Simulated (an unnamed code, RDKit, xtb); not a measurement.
**C6H9NS: which of the isomers drawn lies lowest?**

A sample of isomers of C6H9NS is drawn. Aim: find which of them has the lowest free energy at 298.15 K, then its properties. The sample is small against all isomers, and the most stable one of this formula need not be in it.

The funnel: GFN2-xTB relaxations, single points with a density functional, relaxations at r2SCAN-D4/def2-SVP, harmonic vibrations (at GFN2-xTB), and a last energy at a higher level. All values are calculated.

## 1. Candidates

Isomers were taken from a list of plausible structures; this is a sample, not all of them. That gives 14 candidates.

```tsv
label	SMILES	spin
c104	S=C=CN1CCCC1	singlet
c158	C[C@@H](S)[C@@H]1C[C@@H]1C#N	singlet
c164	N=C[C@@H]1CCC(=S)C1	singlet
c173	CCc1csc(C)n1	singlet
c259	CCS[C@@H]1C[C@@H]1C#N	singlet
c312	Cc1ccc(CN)s1	singlet
c366	C[C@@H]1CSC[C@H]1C#N	singlet
c421	CSCn1cccc1	singlet
c425	CC=C=CC(=S)NC	singlet
c628	CCNc1cccs1	singlet
c682	C#CC(=S)N(C)CC	singlet
c721	CCSc1cc[nH]c1	singlet
c981	C[C@@H](S)[C@H]1C[C@@H]1C#N	singlet
c991	CC#CCN(C)C=S	singlet
```

Candidates are built by distance geometry, with a force field where one applies, in up to four conformers (letters a to d).

## 2. First filter: tight binding

All 35 starts are relaxed the same way. One of them, c104a (taken from a list of plausible isomers, embedded by distance geometry and MMFF94), in full:

Contents of start.xyz:

```xyz
17
c104a
C     -0.587571     0.603815    -3.021768
C     -0.977850     0.145294    -1.847781
C     -0.853480    -0.090603     0.673131
C     -0.071919     0.688945     1.652262
C      1.237987     1.032509     0.969830
C      0.826175     1.248892    -0.464982
N     -0.381140     0.403873    -0.691140
S     -0.042680     1.320181    -4.624944
H     -1.859690    -0.521985    -1.857364
H     -1.898219     0.034592     0.744743
H     -0.532450    -1.146375     0.688735
H      0.041010     0.184721     2.602232
H     -0.636316     1.647027     1.833371
H      1.895669     0.132647     1.045292
H      1.763453     1.893422     1.388039
H      1.646510     1.046425    -1.160310
H      0.533635     2.299713    -0.573193
```

Run with:

```
$ xtb start.xyz --gfn 2 --opt
```

The program printed, shortened:

```text
* xtb version 6.7.1
[...]
          :  # basis functions                  47          :
[...]
          :  # electrons                        44          :
[...]
          :  Hamiltonian                  GFN2-xTB          :
[...]
          :  net charge                          0          :
          :  unpaired electrons                  0          :
[...]
   *** convergence criteria satisfied after 12 iterations ***
[...]
   *** GEOMETRY OPTIMIZATION CONVERGED AFTER 26 ITERATIONS ***
[...]
   *** convergence criteria satisfied after 3 iterations ***
[...]
         ::                     SUMMARY                     ::
         :::::::::::::::::::::::::::::::::::::::::::::::::::::
         :: total energy             -23.556277020129 Eh    ::
         :: gradient norm              0.000973792022 Eh/a0 ::
         :: HOMO-LUMO gap              1.120558741441 eV    ::
         ::.................................................::
         :: SCC energy               -23.883723567100 Eh    ::
         :: -> isotropic ES            0.006424880101 Eh    ::
         :: -> anisotropic ES          0.003452058335 Eh    ::
         :: -> anisotropic XC          0.015381994655 Eh    ::
         :: -> dispersion             -0.013020432947 Eh    ::
         :: repulsion energy           0.327446546971 Eh    ::
         :: add. restraining           0.000000000000 Eh    ::
         :: total charge               0.000000000000 e     ::
         :::::::::::::::::::::::::::::::::::::::::::::::::::::
[...]
        22        2.0000           -0.3278026              -8.9200 (HOMO)
        23                         -0.2866229              -7.7994 (LUMO)
[...]
     #   Z          covCN         q      C6AA      α(0)
     1   6          1.963     0.039    30.074     8.856
     2   6          2.844    -0.017    28.431     8.739
     3   6          3.772     0.004    20.547     6.459
     4   6          3.831    -0.059    21.618     6.615
     5   6          3.833    -0.060    21.633     6.617
     6   6          3.783     0.009    20.452     6.442
     7   7          2.756    -0.109    23.383     7.182
     8  16          0.986    -0.181   146.763    20.490
     9   1          0.925     0.068     2.108     2.271
    10   1          0.924     0.032     2.556     2.500
    11   1          0.924     0.039     2.460     2.453
    12   1          0.925     0.041     2.441     2.443
    13   1          0.924     0.040     2.447     2.446
    14   1          0.925     0.046     2.370     2.408
[...]
molecular dipole:
                 x           y           z       tot (Debye)
 q only:        0.011      -0.345       1.404
   full:       -0.161      -0.327       1.505       3.936
molecular quadrupole (traceless):
[...]
          | TOTAL ENERGY              -23.556277020129 Eh   |
          | GRADIENT NORM               0.000973792022 Eh/α |
          | HOMO-LUMO GAP               1.120558741441 eV   |
           -------------------------------------------------
[...]
```

## 3. The minima found

35 of the 35 relaxations converged. 35 distinct structures remain, the lowest 22 here:

```tsv
label	start	SMILES after	spin	energy (kcal/mol)
c173a	drawn	CCc1csc(C)n1	singlet	0.0
c421a	drawn	CSCn1cccc1	singlet	9.6
c721b	drawn	CCSc1cc[nH]c1	singlet	11.5
c421b	drawn	CSCn1cccc1	singlet	12.4
c721a	drawn	CCSc1cc[nH]c1	singlet	13.0
c628c	drawn	CCNc1cccs1	singlet	13.8
c628a	drawn	CCNc1cccs1	singlet	14.3
c628b	drawn	CCNc1cccs1	singlet	14.6
c312a	drawn	Cc1ccc(CN)s1	singlet	19.9
c366a	drawn	C[C@@H]1CSC[C@H]1C#N	singlet	21.1
c366b	drawn	C[C@@H]1CSC[C@H]1C#N	singlet	21.8
c164b	drawn	N=C[C@@H]1CCC(=S)C1	singlet	28.4
c164a	drawn	N=C[C@@H]1CCC(=S)C1	singlet	28.4
c164d	drawn	N=C[C@@H]1CCC(=S)C1	singlet	28.6
c164c	drawn	N=C[C@@H]1CCC(=S)C1	singlet	29.1
c104a	drawn	S=C=CN1CCCC1	singlet	32.5
c158a	drawn	C[C@@H](S)[C@@H]1C[C@@H]1C#N	singlet	39.4
c158b	drawn	C[C@@H](S)[C@@H]1C[C@@H]1C#N	singlet	40.4
c981c	drawn	C[C@@H](S)[C@H]1C[C@@H]1C#N	singlet	40.8
c981a	drawn	C[C@@H](S)[C@H]1C[C@@H]1C#N	singlet	41.2
c981d	drawn	C[C@@H](S)[C@H]1C[C@@H]1C#N	singlet	41.8
c981b	drawn	C[C@@H](S)[C@H]1C[C@@H]1C#N	singlet	42.6
```

## 4. Single points on the low minima

A choice of the minima (the low ones first, few conformers of a pattern, up to a cap) and the lowest that fell apart get a single point at r2SCAN-D4/def2-SVP on the tight-binding geometry, and one at HF/STO-3G for comparison. The lowest singlets are also tried as triplets at the same geometry (label ending in t). Within 30 kcal/mol but not screened, among others: c628b, c164d, c164c. The first, c173a:

Contents of input.yaml:

```yaml
crystal:
  periodic: [false, false, false]
  atoms:
    - {symbol: C, position_ang: [0.539908, 2.816670, 2.813670]}
    - {symbol: C, position_ang: [0.275932, 2.885259, 1.308908]}
    - {symbol: C, position_ang: [0.790757, 1.660810, 0.625956]}
    - {symbol: C, position_ang: [2.007311, 1.523540, 0.035515]}
    - {symbol: C, position_ang: [0.600045, -0.446271, 0.008123]}
    - {symbol: C, position_ang: [0.012448, -1.791614, -0.182943]}
    - {symbol: "N", position_ang: [0.025001, 0.534813, 0.595100]}
    - {symbol: S, position_ang: [2.212705, -0.068370, -0.589775]}
    - {symbol: H, position_ang: [0.062095, 1.936179, 3.235745]}
    - {symbol: H, position_ang: [0.143230, 3.700724, 3.307015]}
    - {symbol: H, position_ang: [1.608378, 2.758387, 3.009574]}
    - {symbol: H, position_ang: [0.759791, 3.768002, 0.886954]}
    - {symbol: H, position_ang: [-0.798579, 2.952126, 1.132815]}
    - {symbol: H, position_ang: [2.784300, 2.252801, -0.072902]}
    - {symbol: H, position_ang: [-0.980311, -1.814371, 0.258131]}
    - {symbol: H, position_ang: [0.636010, -2.549276, 0.289960]}
    - {symbol: H, position_ang: [-0.058161, -2.027964, -1.243930]}
basis:
  gaussian:
    orbitals: def2-SVP
hamiltonian:
  xc: r2scan
  dispersion: d4
scf:
  lower_state_search: off
```

Run with:

```
$ dft run input.yaml --threads 4 --pin off --max-ram 7830MiB --events-out events.jsonl --progress --plain --runs-dir runs
```

The program printed, shortened:

```text
Warning: RAYON_NUM_THREADS=4 ignored (pool sized by the plan → 4); use --threads N
Functional definition: r2SCAN
  name "r2SCAN"
[...]
1847 factors; their error is unknown
[...]
mean field -18679.79301061 eV, -686.4697315215 hartree, gradient 1.5e-6 eV, S^2 0.000000; 0 other end points of the search recorded, 0 dependent functions left out
reference -18679.79302256 eV, -686.4697319605 hartree; 34, 34 occupied and 127, 127 virtual orbitals, 1847 factors
Total energy: -18679.91685916 eV, -686.4742828717 hartree
Checks for a lower state left out: stability, starts, cluster_reference, orbital_swaps, neighbouring_geometries, increment
```

Wall time 2.8 s (4 threads of Arm Neoverse V1, shared host); peak memory 0.23 GiB.

Relative energies in kcal/mol, each column from its lowest structure that stays in one piece:

```tsv
label	SMILES	spin	GFN2-xTB	HF/STO-3G	r2SCAN-D4/def2-SVP
c173a	CCc1csc(C)n1	singlet	0.0	13.3	0.0
c721b	CCSc1cc[nH]c1	singlet	11.5	31.6	10.2
c312a	Cc1ccc(CN)s1	singlet	19.9	31.2	10.8
c721a	CCSc1cc[nH]c1	singlet	13.0	31.6	11.8
c628c	CCNc1cccs1	singlet	13.8	33.0	13.7
c628a	CCNc1cccs1	singlet	14.3	33.1	14.0
c366a	C[C@@H]1CSC[C@H]1C#N	singlet	21.1	0.0	14.8
c366b	C[C@@H]1CSC[C@H]1C#N	singlet	21.8	1.8	15.8
c421a	CSCn1cccc1	singlet	9.6	35.2	15.8
c421b	CSCn1cccc1	singlet	12.4	36.9	18.9
c164a	N=C[C@@H]1CCC(=S)C1	singlet	28.4	51.7	25.0
c164b	N=C[C@@H]1CCC(=S)C1	singlet	28.4	51.0	28.8
c173at	CCc1csc(C)n1	triplet	–	–	82.4
c312at	Cc1ccc(CN)s1	triplet	–	–	90.9
c721bt	CCSc1cc[nH]c1	triplet	–	–	108.4
```

## 5. Refinement at r2SCAN-D4/def2-SVP

6 candidates are relaxed at r2SCAN-D4/def2-SVP (chosen among the lowest in one piece, one conformer a pattern). The first, c173a:

input.yaml: that of step 4 with these lines changed.

```diff
@@ -21,8 +21,5 @@
 basis:
-  gaussian:
-    orbitals: def2-SVP
-hamiltonian:
-  xc: r2scan
-  dispersion: d4
-scf:
-  lower_state_search: off
+  gaussian: {orbitals: def2-SVP}
+hamiltonian: {xc: {name: r2SCAN}, dispersion: d4}
+relax: {f_tol: 0.006}
+scf: {lower_state_search: "off"}
```

Run with:

```
$ dft run input.yaml --threads 4 --pin off --max-ram 7830MiB --events-out events.jsonl --progress --plain --runs-dir runs
```

The program printed:

```text
Warning: RAYON_NUM_THREADS=4 ignored (pool sized by the plan → 4); use --threads N
The last accepted step is kept in runs//last_step.txt (removed where the run ends without a failure and the disk answers)
[... 2 set-up lines as earlier in the session ...]
  parameter k0 = 0.174
  parameter k1 = 0.065
  parameter a1 = 4.9479
  exchange = r2scan_x(k0 = k0, k1 = k1, a1 = a1)
  correlation = r2scan_c
these checks for a lower state are left out or cut short: stability, starts, cluster_reference, orbital_swaps, neighbouring_geometries, increment
1847 factors; their error is unknown
mean field evaluation 1: about -18661.8449 eV, gradient 8.3e1 eV
mean field evaluation 2: about -18588.5078 eV, gradient 1.8e2 eV
mean field evaluation 4: about -18679.1662 eV, gradient 1.8e1 eV
mean field evaluation 8: about -18679.8953 eV, gradient 3.3e-1 eV
mean field evaluation 16: about -18679.7930 eV, gradient 2.5e-3 eV
mean field -18679.79300890 eV, -686.4697314584 hartree, gradient 3.7e-6 eV, S^2 0.000000; 0 other end points of the search recorded, 0 dependent functions left out
the calculation of the forces begins
reference -18679.79302084 eV, -686.4697318974 hartree; 34, 34 occupied and 127, 127 virtual orbitals, 1847 factors
relax step   1: F+E_penalty+E_count = -18679.91684550 eV  Δ(F+E_penalty+E_count) = +0.000e0 eV  max|allowed force component| = 9.973e-1 eV/Å  Δτ_max = 0.0000 Å  (21 SCF iters, accepted)
these checks for a lower state are left out or cut short: stability, starts, cluster_reference, orbital_swaps, neighbouring_geometries, increment
1847 factors; their error is unknown
mean field evaluation 32: about -18679.8623 eV, gradient 1.7e-6 eV
mean field -18679.86232553 eV, -686.4722787978 hartree, gradient 1.7e-6 eV, S^2 0.000000; 0 other end points of the search recorded, 0 dependent functions left out
the calculation of the forces begins
reference -18679.86233754 eV, -686.4722792393 hartree; 34, 34 occupied and 127, 127 virtual orbitals, 1847 factors
relax step   2: F+E_penalty+E_count = -18679.98555820 eV  Δ(F+E_penalty+E_count) = -6.871e-2 eV  max|allowed force component| = 3.939e-1 eV/Å  Δτ_max = 0.0543 Å  (22 SCF iters, accepted)
these checks for a lower state are left out or cut short: stability, starts, cluster_reference, orbital_swaps, neighbouring_geometries, increment
1847 factors; their error is unknown
mean field -18679.87134184 eV, -686.4726101412 hartree, gradient 1.8e-6 eV, S^2 0.000000; 0 other end points of the search recorded, 0 dependent functions left out
the calculation of the forces begins
reference -18679.87135387 eV, -686.4726105832 hartree; 34, 34 occupied and 127, 127 virtual orbitals, 1847 factors
relax step   3: F+E_penalty+E_count = -18679.99441190 eV  Δ(F+E_penalty+E_count) = -8.854e-3 eV  max|allowed force component| = 1.338e-1 eV/Å  Δτ_max = 0.0471 Å  (21 SCF iters, accepted)
[... from here on, the SCF cycles and remarks between the steps are left out ...]
relax step   4: F+E_penalty+E_count = -18679.99691750 eV  Δ(F+E_penalty+E_count) = -2.506e-3 eV  max|allowed force component| = 1.386e-1 eV/Å  Δτ_max = 0.0484 Å  (21 SCF iters, accepted)
relax step   5: F+E_penalty+E_count = -18680.00304799 eV  Δ(F+E_penalty+E_count) = -6.130e-3 eV  max|allowed force component| = 7.891e-2 eV/Å  Δτ_max = 0.0843 Å  (21 SCF iters, accepted)
relax step   6: F+E_penalty+E_count = -18680.00722587 eV  Δ(F+E_penalty+E_count) = -4.178e-3 eV  max|allowed force component| = 1.110e-1 eV/Å  Δτ_max = 0.1007 Å  (20 SCF iters, accepted)
relax step   7: F+E_penalty+E_count = -18680.00953248 eV  Δ(F+E_penalty+E_count) = -2.307e-3 eV  max|allowed force component| = 1.003e-1 eV/Å  Δτ_max = 0.0427 Å  (21 SCF iters, accepted)
relax step   8: F+E_penalty+E_count = -18680.01153620 eV  Δ(F+E_penalty+E_count) = -2.004e-3 eV  max|allowed force component| = 6.211e-2 eV/Å  Δτ_max = 0.0508 Å  (21 SCF iters, accepted)
relax step   9: F+E_penalty+E_count = -18680.01223337 eV  Δ(F+E_penalty+E_count) = -6.972e-4 eV  max|allowed force component| = 4.080e-2 eV/Å  Δτ_max = 0.0358 Å  (22 SCF iters, accepted)
relax step  10: F+E_penalty+E_count = -18680.01222232 eV  Δ(F+E_penalty+E_count) = +1.105e-5 eV  max|allowed force component| = 4.692e-2 eV/Å  Δτ_max = 0.0254 Å  (22 SCF iters, rejected (line search))
relax step  11: F+E_penalty+E_count = -18680.01242771 eV  Δ(F+E_penalty+E_count) = -1.943e-4 eV  max|allowed force component| = 1.426e-2 eV/Å  Δτ_max = 0.0124 Å  (23 SCF iters, accepted)
relax step  12: F+E_penalty+E_count = -18680.01249127 eV  Δ(F+E_penalty+E_count) = -6.356e-5 eV  max|allowed force component| = 1.098e-2 eV/Å  Δτ_max = 0.0102 Å  (23 SCF iters, accepted)
relax step  13: F+E_penalty+E_count = -18680.01250026 eV  Δ(F+E_penalty+E_count) = -8.983e-6 eV  max|allowed force component| = 6.440e-3 eV/Å  Δτ_max = 0.0024 Å  (24 SCF iters, accepted)
these checks for a lower state are left out or cut short: stability, starts, cluster_reference, orbital_swaps, neighbouring_geometries, increment
1847 factors; their error is unknown
mean field -18679.88936337 eV, -686.4732724201 hartree, gradient 1.3e-6 eV, S^2 0.000000; 0 other end points of the search recorded, 0 dependent functions left out
the calculation of the forces begins
reference -18679.88937534 eV, -686.4732728600 hartree; 34, 34 occupied and 127, 127 virtual orbitals, 1847 factors
relax step  14: F+E_penalty+E_count = -18680.01250243 eV  Δ(F+E_penalty+E_count) = -2.176e-6 eV  max|allowed force component| = 5.825e-3 eV/Å  Δτ_max = 0.0020 Å  (14 SCF iters, accepted)
Total energy: -18680.01251440 eV, -686.4777981371 hartree
Atom 0 at     0.373310     2.712791     2.844201 Å, force    -0.000093     0.000589     0.002332 eV/Å
Atom 1 at     0.432730     2.932826     1.332215 Å, force     0.000195    -0.000745    -0.002644 eV/Å
Atom 2 at     0.871676     1.704775     0.591168 Å, force    -0.000410    -0.000737     0.000707 eV/Å
Atom 3 at     1.990394     1.592358    -0.201900 Å, force     0.001390    -0.000562    -0.000919 eV/Å
Atom 4 at     0.634315    -0.430528     0.014333 Å, force     0.005825     0.000020    -0.002342 eV/Å
Atom 5 at     0.051729    -1.801402    -0.068324 Å, force    -0.000406    -0.000224     0.000166 eV/Å
Atom 6 at     0.126332     0.554126     0.699817 Å, force    -0.002153     0.001573     0.001036 eV/Å
Atom 7 at     2.110899    -0.006975    -0.839841 Å, force    -0.003546    -0.001060     0.001622 eV/Å
Atom 8 at    -0.292194     1.868238     3.078168 Å, force    -0.000139    -0.000309    -0.000271 eV/Å
Atom 9 at    -0.005489     3.607968     3.361384 Å, force    -0.000047    -0.000224    -0.000106 eV/Å
Atom 10 at     1.370501     2.478004     3.249191 Å, force     0.000092    -0.000102    -0.000319 eV/Å
Atom 11 at     1.110299     3.766051     1.084796 Å, force     0.000354     0.000393     0.000047 eV/Å
Atom 12 at    -0.569686     3.218530     0.965445 Å, force    -0.000316     0.000444     0.000295 eV/Å
Atom 13 at     2.731083     2.355944    -0.438866 Å, force    -0.000500     0.000722     0.000618 eV/Å
Atom 14 at    -0.864936    -1.823501     0.535660 Å, force     0.000022     0.000109     0.000141 eV/Å
Atom 15 at     0.748979    -2.562963     0.316156 Å, force     0.000118     0.000206    -0.000226 eV/Å
Atom 16 at    -0.199080    -2.074798    -1.105687 Å, force    -0.000386    -0.000093    -0.000138 eV/Å
Dipole moment:     0.103596    -0.030684    -0.073484 e Å
Checks for a lower state left out: stability, starts, cluster_reference, orbital_swaps, neighbouring_geometries, increment
```

Wall time 41 s (4 threads of Arm Neoverse V1, shared host); peak memory 0.24 GiB.

Energy change by step (eV): 0.0000, -0.0687, -0.0776, -0.0801, -0.0862, -0.0904, -0.0927, -0.0947, -0.0954, -0.0954, -0.0956, -0.0956, -0.0957, -0.0957.

After the run. Some bond lengths: C1–C2 1.529 Å, C2–C3 1.500 Å, C3–C4 1.376 Å, C5–C6 1.492 Å, C3–N7 1.375 Å, C5–N7 1.303 Å, C4–S8 1.726 Å, C5–S8 1.758 Å, C1–H9 1.100 Å, C1–H10 1.101 Å, C1–H11 1.102 Å, C2–H12 1.102 Å, C2–H13 1.105 Å, C4–H14 1.090 Å, C6–H15 1.098 Å, C6–H16 1.102 Å. Some angles: C1–C2–C3 112.5°, C2–C3–C4 126.1°, C2–C3–N7 119.2°, C4–C3–N7 114.7°, C3–C4–S8 110.2°, C6–C5–N7 124.8°, C6–C5–S8 121.5°, N7–C5–S8 113.6°, C3–N7–C5 112.3°, C4–S8–C5 89.1°.

## 6. The relaxed candidates

```tsv
label	spin	r2SCAN-D4/def2-SVP (kcal/mol)	r2SCAN-D4/def2-SVP, relaxed (kcal/mol)	time
c173a	singlet	0.0	0.0	41 s
c721b	singlet	10.2	10.2	35 s
c312a	singlet	10.8	11.1	38 s
c628c	singlet	13.7	14.2	31 s
c366a	singlet	14.8	15.2	19 s
c421a	singlet	15.8	15.7	39 s
```

c173a: Some bond lengths: C1–C2 1.529 Å, C2–C3 1.500 Å, C3–C4 1.376 Å, C5–C6 1.492 Å, C3–N7 1.375 Å, C5–N7 1.303 Å, C4–S8 1.726 Å, C5–S8 1.758 Å, C1–H9 1.100 Å, C1–H10 1.101 Å, C1–H11 1.102 Å, C2–H12 1.102 Å, C2–H13 1.105 Å, C4–H14 1.090 Å, C6–H15 1.098 Å, C6–H16 1.102 Å. Some angles: C1–C2–C3 112.5°, C2–C3–C4 126.1°, C2–C3–N7 119.2°, C4–C3–N7 114.7°, C3–C4–S8 110.2°, C6–C5–N7 124.8°, C6–C5–S8 121.5°, N7–C5–S8 113.6°, C3–N7–C5 112.3°, C4–S8–C5 89.1°.

c721b: Some bond lengths: C1–C2 1.517 Å, C3–C4 1.431 Å, C4–C5 1.381 Å, C3–C6 1.390 Å, C5–N7 1.375 Å, C6–N7 1.368 Å, C2–S8 1.837 Å, C3–S8 1.761 Å, C1–H9 1.103 Å, C1–H10 1.102 Å, C1–H11 1.101 Å, C2–H12 1.103 Å, C2–H13 1.103 Å, C4–H14 1.089 Å, C5–H15 1.089 Å, N7–H16 1.012 Å. Some angles: C1–C2–S8 114.0°, C3–C4–C5 107.2°, C4–C3–C6 107.2°, C4–C3–S8 127.5°, C6–C3–S8 125.3°, C4–C5–N7 107.8°, C3–C6–N7 107.6°, C5–N7–C6 110.2°, C2–S8–C3 100.9°, C1–C2–H12 111.5°.

c312a: Some bond lengths: C1–C2 1.493 Å, C2–C3 1.377 Å, C3–C4 1.426 Å, C4–C5 1.377 Å, C5–C6 1.505 Å, C6–N7 1.462 Å, C2–S8 1.741 Å, C5–S8 1.743 Å, C1–H9 1.100 Å, C1–H10 1.103 Å, C1–H11 1.103 Å, C3–H12 1.093 Å, C4–H13 1.093 Å, C6–H14 1.104 Å, C6–H15 1.104 Å, N7–H16 1.021 Å. Some angles: C1–C2–C3 128.8°, C1–C2–S8 121.2°, C3–C2–S8 110.0°, C2–C3–C4 113.6°, C3–C4–C5 113.5°, C4–C5–C6 128.9°, C4–C5–S8 110.0°, C6–C5–S8 121.0°, C5–C6–N7 116.0°, C2–S8–C5 92.9°.

c628c: Some bond lengths: C1–C2 1.527 Å, C3–C4 1.385 Å, C4–C5 1.425 Å, C5–C6 1.371 Å, C2–N7 1.453 Å, C3–N7 1.379 Å, C3–S8 1.750 Å, C6–S8 1.739 Å, C1–H9 1.102 Å, C1–H10 1.102 Å, C1–H11 1.101 Å, C2–H12 1.103 Å, C2–H13 1.105 Å, N7–H14 1.016 Å, C4–H15 1.092 Å, C5–H16 1.093 Å. Some angles: C1–C2–N7 114.8°, C3–C4–C5 112.6°, C4–C3–N7 128.4°, C4–C3–S8 110.7°, N7–C3–S8 120.8°, C4–C5–C6 113.6°, C5–C6–S8 111.1°, C2–N7–C3 121.5°, C3–S8–C6 91.9°, C1–C2–H12 110.5°.

(Continued in part 2 of 2.)
